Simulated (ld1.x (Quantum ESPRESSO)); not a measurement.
# Rhenium: generating and testing a PAW potential

Aim: build the potential from the settings below, then test how well it stands in for the atom: other configurations, scattering, ghost states and the plane-wave cutoff that it needs.

Method: ld1.x (Quantum ESPRESSO) 7.5, PBEsol, scalar-relativistic.

## Step 1: The atom and the settings

The settings as typed:

```json
{"element": "rhenium (Re, Z = 75)", "type": "PAW", "frozen core": "[Kr] 4d10 4f14", "valence charge": "15", "reference configuration": "5s2 5p6 5d5 6s2 6p0", "partial waves": "5s (bound): rcut 1.35, rcutus 1.40 bohr; 6s (bound): rcut 1.35, rcutus 1.40 bohr; 5p (bound): rcut 1.90, rcutus 2.40 bohr; 6p (bound, empty): rcut 1.90, rcutus 2.40 bohr; 5d (bound): rcut 1.30, rcutus 1.80 bohr; 5d channel at 3 Ry: rcut 1.30, rcutus 1.80 bohr", "local potential": "all-electron potential smoothed inside 2.10 bohr (lloc = -1)", "core correction": "Bessel-smoothed model core inside 0.76 bohr", "augmentation charge": "BG, radius 1.10 bohr"}
```

The outer shells as boxes (Hund's rule for the drawing; the calculation is spin-unpolarised):

```
[Kr] core
4d [↑↓][↑↓][↑↓][↑↓][↑↓]
4f [↑↓][↑↓][↑↓][↑↓][↑↓][↑↓][↑↓]
5s [↑↓]
5p [↑↓][↑↓][↑↓]
5d [↑ ][↑ ][↑ ][↑ ][↑ ]
6s [↑↓]
6p [  ][  ][  ]
```

The nodes and maxima of the atom's own shells, from an earlier all-electron run, set the scale for the radii.

All-electron outer shells of the reference configuration (PBEsol, scalar-relativistic, ld1.x):

```
shell  level (eV)  outermost node (bohr)  outermost maximum (bohr)
   4d     -255.17                   0.21                      0.44
   5s      -85.29                   0.52                      0.93
   5p      -47.03                   0.56                      1.06
   4f      -42.34                      –                      0.41
   6s       -5.98                   1.24                      2.57
   5d       -5.40                   0.62                      1.43
   6p       -1.29                   1.48                      3.61
```

## Step 2: Generation

Re.in

```
 &input
   title='Re', zed=75., rel=1, dft='PBESOL', iswitch=3,
   config='[Xe] 4f14 5d5 6s2 6p0',
   nld=3, rlderiv=2.60, eminld=-8.0, emaxld=5.0, deld=0.04
 /
 &inputp
   pseudotype=3, lpaw=.true., tm=.true., lloc=-1, rcloc=2.10,
   nlcc=.true., new_core_ps=.true., rcore=0.76,
   which_augfun='BG', rmatch_augfun=1.10,
   file_pseudopw='Re.UPF', file_wfcaegen='ae.wfc', file_wfcncgen='nc.wfc', file_beta='beta', file_chi='chi', file_wfcusgen='us.wfc'
 /
6
5S  1  0   2.00   0.00  1.35  1.40  0.0
6S  2  0   2.00   0.00  1.35  1.40  0.0
5P  2  1   6.00   0.00  1.90  2.40  0.0
6P  3  1   0.00   0.00  1.90  2.40  0.0
5D  3  2   5.00   0.00  1.30  1.80  0.0
5D  3  2   0.00   3.00  1.30  1.80  0.0
 &test
   configts(1)='5s2 5p6 5d5 6s2 6p0'
 /
```

The run is started by

```sh
$ ld1.x < Re.in > Re.out
```

The output, Re.out (without the banner and most projector matrices):

```text
     Program LD1 v.7.5
     --------------------------- All-electron run ----------------------------

     Re
     scalar relativistic calculation

     atomic number is 75.00
     dft =PBESOL   lsd =0 sic =0 latt =0  beta=0.20 tr2=1.0E-14
     Exchange-correlation= PBESOL
                           (   1   4  10   8   0   0   0)
     mesh =1275 r(mesh) = 100.23444 a.u. xmin = -7.00 dx = 0.01250
     1 Ry =  13.60569312 eV, c = 137.03599908

     n l     nl                  e(Ry)          e(Ha)          e(eV)
     1 0     1S 1( 2.00)     -5265.5459     -2632.7729    -71641.4012
     2 0     2S 1( 2.00)      -912.9627      -456.4814    -12421.4910
     2 1     2P 1( 6.00)      -796.7506      -398.3753    -10840.3439
     3 0     3S 1( 2.00)      -211.3515      -105.6757     -2875.5831
     3 1     3P 1( 6.00)      -177.0919       -88.5460     -2409.4580
     4 0     4S 1( 2.00)       -44.0818       -22.0409      -599.7640
     4 1     4P 1( 6.00)       -32.8450       -16.4225      -446.8787
     3 2     3D 1(10.00)      -138.2590       -69.1295     -1881.1096
     5 0     5S 1( 2.00)        -6.2688        -3.1344       -85.2917
     5 1     5P 1( 6.00)        -3.4567        -1.7284       -47.0313
     4 2     4D 1(10.00)       -18.7546        -9.3773      -255.1689
     4 3     4F 1(14.00)        -3.1123        -1.5562       -42.3453
     5 2     5D 1( 5.00)        -0.3968        -0.1984        -5.3984
     6 0     6S 1( 2.00)        -0.4395        -0.2198        -5.9804
     6 1     6P 1( 0.00)        -0.0945        -0.0473        -1.2860

     final scf error:  6.9E-15 reached in  26 iterations

     Etot =  -33374.768986 Ry,  -16687.384493 Ha, -454086.864870 eV

     Ekin =   36886.628512 Ry,   18443.314256 Ha,  501868.147879 eV
     Encl =  -82633.710760 Ry,  -41316.855380 Ha,-1124288.910215 eV
     Eh   =   13023.373564 Ry,    6511.686782 Ha,  177192.024134 eV
     Exc  =    -651.060302 Ry,    -325.530151 Ha,   -8858.126668 eV

     normalization and overlap integrals

     s(1S/1S) =  1.000000  <r> =   0.0180  <r2> =    0.0004  r(max) =   0.0112
     s(2S/2S) =  1.000000  <r> =   0.0762  <r2> =    0.0069  r(max) =   0.0644
     s(2P/2P) =  1.000000  <r> =   0.0684  <r2> =    0.0057  r(max) =   0.0527
     s(3S/3S) =  1.000000  <r> =   0.1975  <r2> =    0.0446  r(max) =   0.1818
     s(3P/3P) =  1.000000  <r> =   0.1979  <r2> =    0.0454  r(max) =   0.1795
     s(4S/4S) =  1.000000  <r> =   0.4406  <r2> =    0.2192  r(max) =   0.4148
     s(4P/4P) =  1.000000  <r> =   0.4687  <r2> =    0.2499  r(max) =   0.4306
     s(3D/3D) =  1.000000  <r> =   0.1793  <r2> =    0.0377  r(max) =   0.1470
     s(5S/5S) =  1.000000  <r> =   1.0353  <r2> =    1.2042  r(max) =   0.9347
     s(5P/5P) =  1.000000  <r> =   1.2079  <r2> =    1.6547  r(max) =   1.0592
     s(4D/4D) =  1.000000  <r> =   0.5001  <r2> =    0.2897  r(max) =   0.4415
     s(4F/4F) =  1.000000  <r> =   0.5806  <r2> =    0.4194  r(max) =   0.4148
     s(5D/5D) =  1.000000  <r> =   1.9310  <r2> =    4.5384  r(max) =   1.4298
     s(6S/6S) =  1.000000  <r> =   3.0571  <r2> =   10.6852  r(max) =   2.5728
     s(6P/6P) =  1.000000  <r> =   4.7027  <r2> =   26.2056  r(max) =   3.6057

     ------------------------ End of All-electron run ------------------------

     --------------------- Generating PAW atomic setup --------------------

      Generating local potential from pseudized AE potential:
      Matching radius rcloc =   2.1000

      Local pseudo, rcloc= 2.080 Estimated cut-off energy=     5.80 Ry

      Computing core charge for nlcc:

       r > 0.77 : true rho core
      Core charge pseudized with two Bessel functions
      Integrated core pseudo-charge :  34.24
      Wfc-us  5S rcutus= 1.394  Estimated cut-off energy=    27.08 Ry
      Wfc-us  6S rcutus= 1.394  Estimated cut-off energy=    49.78 Ry
      Wfc-us  5P rcutus= 2.417  Estimated cut-off energy=    15.28 Ry
      Wfc-us  6P rcutus= 2.417  Estimated cut-off energy=    11.64 Ry
      Wfc-us  5D rcutus= 1.791  Estimated cut-off energy=    35.46 Ry
      Wfc-us  5D rcutus= 1.791  Estimated cut-off energy=    55.81 Ry

     Required augmentation: BG   radius:    1.100000
     Message from routine us2paw:
     WARNING: using Bloechl style augmentation functions is not a good idea, as analytical overlap are not implemented in pwscf: use BESSEL or GAUSS instead.
     Message from routine us2paw:
     WARNING: using Bloechl style augmentation functions is not a good idea, as analytical overlap are not implemented in pwscf: use BESSEL or GAUSS instead.
     Message from routine us2paw:
     WARNING: using Bloechl style augmentation functions is not a good idea, as analytical overlap are not implemented in pwscf: use BESSEL or GAUSS instead.
     Message from routine us2paw:
     WARNING: using Bloechl style augmentation functions is not a good idea, as analytical overlap are not implemented in pwscf: use BESSEL or GAUSS instead.
     [... 1 repeated line left out ...]
     WARNING: using Bloechl style augmentation functions is not a good idea, as analytical overlap are not implemented in pwscf: use BESSEL or GAUSS instead.
     [... 1 repeated line left out ...]
     WARNING: using Bloechl style augmentation functions is not a good idea, as analytical overlap are not implemented in pwscf: use BESSEL or GAUSS instead.
     [... 1 repeated line left out ...]
     WARNING: using Bloechl style augmentation functions is not a good idea, as analytical overlap are not implemented in pwscf: use BESSEL or GAUSS instead.
     [... 1 repeated line left out ...]
     WARNING: using Bloechl style augmentation functions is not a good idea, as analytical overlap are not implemented in pwscf: use BESSEL or GAUSS instead.
     [... 1 repeated line left out ...]
     WARNING: using Bloechl style augmentation functions is not a good idea, as analytical overlap are not implemented in pwscf: use BESSEL or GAUSS instead.
     [... 1 repeated line left out ...]
     WARNING: using Bloechl style augmentation functions is not a good idea, as analytical overlap are not implemented in pwscf: use BESSEL or GAUSS instead.
     [... 1 repeated line left out ...]
     WARNING: using Bloechl style augmentation functions is not a good idea, as analytical overlap are not implemented in pwscf: use BESSEL or GAUSS instead.
     [... 1 repeated line left out ...]
     WARNING: using Bloechl style augmentation functions is not a good idea, as analytical overlap are not implemented in pwscf: use BESSEL or GAUSS instead.
     [... 1 repeated line left out ...]
     WARNING: using Bloechl style augmentation functions is not a good idea, as analytical overlap are not implemented in pwscf: use BESSEL or GAUSS instead.
     [... 1 repeated line left out ...]
     WARNING: using Bloechl style augmentation functions is not a good idea, as analytical overlap are not implemented in pwscf: use BESSEL or GAUSS instead.
     [... 1 repeated line left out ...]
     WARNING: using Bloechl style augmentation functions is not a good idea, as analytical overlap are not implemented in pwscf: use BESSEL or GAUSS instead.
     [... 1 repeated line left out ...]
     WARNING: using Bloechl style augmentation functions is not a good idea, as analytical overlap are not implemented in pwscf: use BESSEL or GAUSS instead.
     [... 1 repeated line left out ...]
     WARNING: using Bloechl style augmentation functions is not a good idea, as analytical overlap are not implemented in pwscf: use BESSEL or GAUSS instead.
     [... 1 repeated line left out ...]
     WARNING: using Bloechl style augmentation functions is not a good idea, as analytical overlap are not implemented in pwscf: use BESSEL or GAUSS instead.
     [... 1 repeated line left out ...]
     WARNING: using Bloechl style augmentation functions is not a good idea, as analytical overlap are not implemented in pwscf: use BESSEL or GAUSS instead.
     [... 1 repeated line left out ...]
     WARNING: using Bloechl style augmentation functions is not a good idea, as analytical overlap are not implemented in pwscf: use BESSEL or GAUSS instead.
     [... 1 repeated line left out ...]
     WARNING: using Bloechl style augmentation functions is not a good idea, as analytical overlap are not implemented in pwscf: use BESSEL or GAUSS instead.
     [... 1 repeated line left out ...]
     WARNING: using Bloechl style augmentation functions is not a good idea, as analytical overlap are not implemented in pwscf: use BESSEL or GAUSS instead.
     [... 1 repeated line left out ...]
     WARNING: using Bloechl style augmentation functions is not a good idea, as analytical overlap are not implemented in pwscf: use BESSEL or GAUSS instead.
     [... 1 repeated line left out ...]
     WARNING: using Bloechl style augmentation functions is not a good idea, as analytical overlap are not implemented in pwscf: use BESSEL or GAUSS instead.
     [... 1 repeated line left out ...]
     WARNING: using Bloechl style augmentation functions is not a good idea, as analytical overlap are not implemented in pwscf: use BESSEL or GAUSS instead.
     Gaussians generated with zeta:    25.000000

     Estimated PAW energy = -785.089020 Ryd

     The PAW screened D coefficients
     3.91894     1.27997     0.00000     0.00000     0.00000     0.00000
     1.27997     0.37643     0.00000     0.00000     0.00000     0.00000
     0.00000     0.00000    -2.51110    -0.34697     0.00000     0.00000
     0.00000     0.00000    -0.34697     0.06177     0.00000     0.00000
     0.00000     0.00000     0.00000     0.00000    -0.53449    -0.50011
     0.00000     0.00000     0.00000     0.00000    -0.50011    -0.64212

     The PAW descreened D coefficients (US)
    -7.83116    -2.37372     0.00000     0.00000     0.00000     0.00000
    -2.37372    -0.77946     0.00000     0.00000     0.00000     0.00000
     0.00000     0.00000     8.98465     2.48512     0.00000     0.00000
     0.00000     0.00000     2.48512     0.36536     0.00000     0.00000
     0.00000     0.00000     0.00000     0.00000    -0.28095    -0.56551
     0.00000     0.00000     0.00000     0.00000    -0.56551    -1.07617

     ------------------- End of pseudopotential generation -------------------

     [... the all-electron block is printed once more ...]


     Computing logarithmic derivative in   2.58903
     Computing logarithmic derivative in   2.58903
     Computing the partial wave expansion
     R is outside the sphere for l=    0 j= 0.00
     R is outside the sphere for l=    0 j= 0.00
     R is outside the sphere for l=    1 j= 0.00
     R is outside the sphere for l=    1 j= 0.00
     R is outside the sphere for l=    2 j= 0.00
     R is outside the sphere for l=    2 j= 0.00

     ---------------------- Testing the pseudopotential ----------------------

     Re
     scalar relativistic calculation

     atomic number is 75.00   valence charge is 15.00
     dft = SLA  PW   PSX  PSC   lsd =0 sic =0 latt =0  beta=0.20 tr2=1.0E-14
     mesh =1275 r(mesh) = 100.23444 xmin = -7.00 dx = 0.01250

     n l     nl             e AE (Ry)        e PS (Ry)    De AE-PS (Ry)
     1 0     5S   1( 2.00)       -6.26883       -6.26889        0.00006
     2 1     5P   1( 6.00)       -3.45674       -3.45658       -0.00016
     3 2     5D   1( 5.00)       -0.39678       -0.39675       -0.00003
     2 0     6S   1( 2.00)       -0.43955       -0.43955       -0.00000
     3 1     6P   1( 0.00)       -0.09452       -0.09451       -0.00001

     eps = 9.6E-15  iter = 13

     Etot =  -33374.768986 Ry,  -16687.384493 Ha, -454086.864870 eV
     Etotps =  -785.089022 Ry,    -392.544511 Ha,  -10681.680302 eV

     Ekin =     290.672488 Ry,     145.336244 Ha,    3954.800677 eV
     Encl =    -551.853647 Ry,    -275.926824 Ha,   -7508.351371 eV
     Ehrt =     127.152884 Ry,      63.576442 Ha,    1730.003124 eV
     Ecxc =    -651.060747 Ry,    -325.530374 Ha,   -8858.132732 eV
     (Ecc =    -145.249851 Ry,     -72.624926 Ha,   -1976.224904 eV)

     ---------------------- End of pseudopotential test ----------------------
```

Run time: 3.5 s. Hardware: 1 thread of Intel Xeon 6975P-C, shared host. This counts the later configuration tests of the new file too.

All-electron and pseudo partial waves u(r) = r·R(r), from the program's wave files:

```
r (bohr)    6s AE    6s PS
   0.120  -0.1078  -0.1468
   0.240   0.0496  -0.2769
   0.360   0.1904  -0.3766
   0.480   0.0458  -0.4363
   0.600  -0.1539  -0.4523
   0.720  -0.2783  -0.4261
   0.840  -0.3054  -0.3635
   0.960  -0.2565  -0.2726
   1.080  -0.1605  -0.1624
   1.200  -0.0422  -0.0417
   1.320   0.0810   0.0811
   1.440   0.1981   0.1981
   1.560   0.3032   0.3032
   1.680   0.3934   0.3934
   1.800   0.4680   0.4680
   1.920   0.5276   0.5276
   2.040   0.5734   0.5734
   2.160   0.6069   0.6069
   2.280   0.6295   0.6295
   2.400   0.6429   0.6429
   2.520   0.6484   0.6484
   2.640   0.6474   0.6474
   2.760   0.6408   0.6408
   2.880   0.6298   0.6298
   3.000   0.6152   0.6152
   3.120   0.5978   0.5978
```

(Part 1 of 2 ends here.)
